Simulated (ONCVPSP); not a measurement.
# An ONCV potential for lithium, from input to tests

Task: generate the file, and judge it by its errors in other configurations, its logarithmic derivatives, its ghosts and its cutoff.

Method: ONCVPSP 4.0.1, PBE, scalar-relativistic.

### Step 1. The atom and the settings

The settings as typed:

* element: lithium (Li, Z = 3)
* type: optimised norm-conserving Vanderbilt (ONCV)
* frozen core: [He]
* valence charge: 1
* reference configuration: 2s1
* partial waves: 2s: rc 2.52 bohr, ncon 4, nbas 7, qcut 2.8 1/bohr, local; p scattering state at 0.1 Ha: rc 2.52 bohr, ncon 3, nbas 7, qcut 3.3 1/bohr, 2 projectors, debl 3.2 Ha
* local potential: the s channel
* core correction: Teter function, fcfact 2.5, rcfact 1.7

The outer shells as boxes (Hund's rule for the drawing; the calculation is spin-unpolarised):

```
[He] core
2s [↑ ]
```

### Step 2. The generation run

Contents of Li.dat:

```
# ATOM AND REFERENCE CONFIGURATION
# atsym  z   nc   nv     iexc    psfile
  Li 3.00    1    1        4      upf
#
#   n    l    f
    1    0    2.00
    2    0    1.00
#
# PSEUDOPOTENTIAL AND OPTIMIZATION
# lmax
    1
#
#   l,   rc,      ep,       ncon, nbas, qcut
    0    2.52    0.00    4    7    2.80
    1    2.52    0.10    3    7    3.30
#
# LOCAL POTENTIAL
# lloc, lpopt,  rc(5),   dvloc0
    0    5    2.52    0.00
#
# VANDERBILT-KLEINMAN-BYLANDER PROJECTORs
# l, nproj, debl
    0    0    1.50
    1    2    3.20
#
# MODEL CORE CHARGE
# icmod, fcfact, rcfact
    3    2.50    1.70
#
# LOG DERIVATIVE ANALYSIS
# epsh1, epsh2, depsh
   -2.00    5.00    0.02
#
# OUTPUT GRID
# rlmax, drl
    6.00    0.01
#
# TEST CONFIGURATIONS
# ncnf
    2
# nvcnf
#   n    l    f
    1
    2    0    0.50
#
    2
    2    0    0.00
    2    1    1.00
#
```

Launch:

```
$ oncvpsp.x < Li.dat > Li.out
```

The output, Li.out (without the consistency checks and plot data):

```text
ONCVPSP  (Optimized Norm-Conservinng Vanderbilt PSeudopotential)
scalar-relativistic version 4.0.1

#   n    l    f        energy (Ha)
    1    0    2.00    -1.9056244E+00
    2    0    1.00    -1.0562447E-01

Reference configufation results
  iterations    24
  all-electron total energy (Ha)   -7.45219754D+00

Begin loop to  construct optimized pseudo wave functions
and semi-local pseudopoentials for all angular momenta

Calculating optimized projector #   1

 for l=   0

    Fraction of norm inside rc  0.207813
    Optimizing pswf for qcut=   2.79 a_B^-1,  ecut=   3.90 Ha
    Residual kinetic energy error=  4.49D-05 Ha

    Energy error per electron        Cutoff
         Ha          eV             Ha
         0.01000     0.27211        0.42
         0.00100     0.02721        2.18
         0.00010     0.00272        3.55
         0.00001     0.00027        7.75

   Wellstate for l =  1  n =  3
     eigenvalue =   0.1000
     asymptotic potential =   0.6000
     half-point radius = 15.5208

   Wellstate for l =  1  n =  5
     eigenvalue =   3.3000
     asymptotic potential =   3.8000
     half-point radius =  4.1778

Calculating optimized projector #   1

 for l=   1

    Fraction of norm inside rc  0.134567
    Optimizing pswf for qcut=   3.31 a_B^-1,  ecut=   5.46 Ha
    Residual kinetic energy error=  3.71D-05 Ha

    Energy error per electron        Cutoff
         Ha          eV             Ha
         0.01000     0.27211        1.31
         0.00100     0.02721        3.20
         0.00010     0.00272        4.82
         0.00001     0.00027       14.12

Calculating optimized projector #   2

 for l=   1

    Fraction of norm inside rc  0.226788
    Optimizing pswf for qcut=   3.31 a_B^-1,  ecut=   5.46 Ha
    Residual kinetic energy error=  1.17D-01 Ha

    Energy error per electron        Cutoff
         Ha          eV             Ha
         0.01000     0.27211        7.71
         0.00100     0.02721       32.50
         0.00010     0.00272       55.48

Construct Vanderbilt / Kleinmman-Bylander projectors

B matrix Hermiticity error, ll=   1
   1   2    1.4556E-05

  Orthonormal projector coefficients -1.9819E+00 -6.9722E-01

Model core correction analysis
  based on d2Exc/dn_idn_j

d2excae - all-electron derivatives

   -5.026975D-02

d2excps - pseudofunction derivatives with no core correction

   -5.376715D-02

rms 2nd derivative error    3.497395E-03

rmatch, rhocmatch    1.6183    0.0397

Teter function model core charge with specified parameters

d2excps - pseudofunction derivatives with core correction

   -5.082543D-02

rms 2nd derivative error    5.556767E-04

Pseudoatom total energy   -0.193719

Diagnostic tests using Vanderbilt-Kleinman-Bylander pseudopotentials
  1 or more projectors used as specified by nproj input data

   l    rcore       rmatch      e in        delta e   norm test  slope test

   0   2.5346213   2.6115779  -0.1056245  -0.0000001   1.0000004   0.9999991

   1   2.5346213   2.6115779   0.1000000  -0.0000355   0.9999644   0.9999644
   1   2.5346213   2.6115779   3.3000000  -0.0000498   0.9997580   0.9997580

 Testing for bound ghosts
   n   l    E NL Schr. Eq   E Basis Diag.   E Cutoff

   2   1       -0.039991       -0.014952     34.40

 Testing for highly-localized positive-energy ghosts
       l    <radius>/rc     E Basis Diag.   E Cutoff

Test configuration 0

   n   l     f        eae           eps        diff
   1   0  2.0000   -1.90562444
   2   0  1.0000   -0.10562447   -0.10562455   -7.81D-08

    Total energies and differences
      AE_ref= -7.45219754D+00  AE_tst= -7.45219754D+00  dif=  0.00D+00
      PS_ref= -1.93718833D-01  PS_tst= -1.93718833D-01  dif=  1.83D-15
      PSP excitation error= -1.83D-15

Test configuration 1

   n   l     f        eae           eps        diff
   1   0  2.0000   -2.04910014
   2   0  0.5000   -0.19634943   -0.19566467    6.85D-04

    Total energies and differences
      AE_ref= -7.45219754D+00  AE_tst= -7.37691231D+00  dif=  7.53D-02
      PS_ref= -1.93718833D-01  PS_tst= -1.18543081D-01  dif=  7.52D-02
      PSP excitation error=  1.09D-04

Test configuration 2

psatom: WARNING lschvkbb convergence error n,l,iter=   2   1   2
ea(ii),et,emin,emax -1.745293E-01 -1.919823E-01 -1.919823E-01 -1.919823E-01
run_config: WARNING for fully non-local PS atom, stg. 2
 WARNING no output for configuration 3
```

Run time: 1.2 s. Hardware: 1 thread, shared host.

Densities times 4π (e/bohr³); a dash where the program caps the true core:

```csv
r (bohr),pseudo valence,true core,model core
0.126,0.01366,–,0.09869
0.378,0.01562,–,0.09358
0.630,0.01922,–,0.0841
0.882,0.02395,–,0.07155
1.134,0.02933,–,0.05753
1.386,0.0348,0.119,0.0436
1.638,0.03944,0.03628,0.03104
1.890,0.04205,0.01125,0.02065
2.142,0.04202,0.003587,0.01277
2.394,0.0397,0.001165,0.007264
2.646,0.03599,0.000383,0.003755
2.898,0.03165,0.0001273,0.00173
3.150,0.02718,4.273e-05,0.0006883
```

### Step 3. Transferability, from the output's test configurations

1 test gave no usable energy difference (2s0 2p1).

Excitation and ionisation energies from 2s1, with the error of the potential.

```csv
valence configuration,charge,ΔE all-electron (eV),error AE − PS (meV)
2s0.5,+0.5,2.049,+3.0
```

### Step 4. Logarithmic derivatives

Taken from the files of the generation run. The phase is arctan(r·R′/R) of the radial function R, unwrapped, with energies in Ha. A pole is an energy at which the radial function vanishes at the test radius. The pseudo phase is shifted by a multiple of π to meet the all-electron one at the reference energy. Levels narrower than the energy grid can be missing from the poles. n/a: a narrow level or a reset projector energy made the automatic matching unsafe. The last column is the largest difference on the grid between −0.5 and +0.5 Ha.

| channel | radius (bohr) | reference (Ha) | poles AE | poles PS | window around the reference with phases within 0.05 rad (Ha) | largest difference near zero (rad) |
| --- | --- | --- | --- | --- | --- | --- |
| s | 2.57 | -0.11 | 0.89, 4.22 | 0.81, 3.24 | n/a | n/a |
| p | 2.57 | 0.10 | 0.71, 3.32 | 0.74, 3.32 | below 1.2 | 0.006 |

Phases (rad) along the scan:

```csv
E (Ha),s AE,s PS,p AE,p PS
-1.98,1.277,-1.836,1.321,1.322
-1.62,-1.868,-1.878,1.286,1.287
-1.26,-1.937,-1.944,1.233,1.234
-0.90,-2.060,-2.066,1.141,1.143
-0.54,-2.361,-2.367,0.936,0.941
-0.18,-3.353,-3.353,0.222,0.228
0.18,-4.283,-4.288,-1.054,-1.053
0.54,-4.574,-4.588,-1.466,-1.460
0.90,-4.717,-4.748,-1.669,-1.650
1.26,-4.835,-4.925,-1.936,-1.866
1.62,-5.006,-5.491,-3.065,-2.626
1.98,-5.538,-7.291,-4.275,-4.176
2.34,-7.097,-7.645,-4.514,-4.495
2.70,-7.552,-7.760,-4.614,-4.609
3.06,-7.691,-7.827,-4.676,-4.675
3.42,-7.761,-7.881,-4.726,-4.726
3.78,-7.809,-7.941,-4.777,-4.774
4.14,-7.846,-8.033,-4.844,-4.828
4.50,-7.881,-8.271,-4.967,-4.905
4.86,-7.920,-9.726,-5.393,-5.048
```

### Step 5. Plane-wave cutoff and ghosts

From the same output: the cutoffs (Ha) at which the residual kinetic energy of the hardest occupied pseudo-wave falls to 1 and 0.1 mHa per electron are 2.2 Ha and 3.5 Ha.

The program's own ghost test: no bound ghost flagged; no localised positive-energy state flagged.

Cutoff (Ha) at which the first wave of each channel reaches a given error (Ha per electron):

```csv
error,s,p
1.0e-02,0.4,1.3
3.2e-03,1.4,2.2
1.0e-03,2.2,3.2
3.2e-04,2.8,4.0
1.0e-04,3.6,4.8
3.2e-05,4.3,5.8
1.0e-05,7.8,14.1
```

### Step 6. Results

| quantity | value |
| --- | --- |
| cutoffs for 1 and 0.1 mHa per electron, occupied waves | 2.2 Ha and 3.5 Ha |
| bound ghosts | none found |
| GHOST(+) flags | none at low energy |
| largest test error (AE − PS) | +3.0 meV, for 2s0.5 (1 test unsolved) |
| largest phase difference near zero energy, channels read | 0.006 rad |
| rms error of d²Exc/dn², without and with the model core | 3.50 and 0.56 mHa |

The worst unpolarised test, 2s0.5, is off by 3.0 meV on 2.0 eV; by total energies transferability rates as very good where solved. Of the tests 1 gave no usable energy difference, which is a warning in itself. The potential is soft on the atom at that tolerance: the looser tolerance needs 2.2 Ha. That counts occupied waves only; other projectors can need more. No bound ghost shows below the valence levels. Near zero energy the phases of the channels with partial waves that could be evaluated agree within 0.006 rad. All of this concerns the isolated atom, not yet a solid.
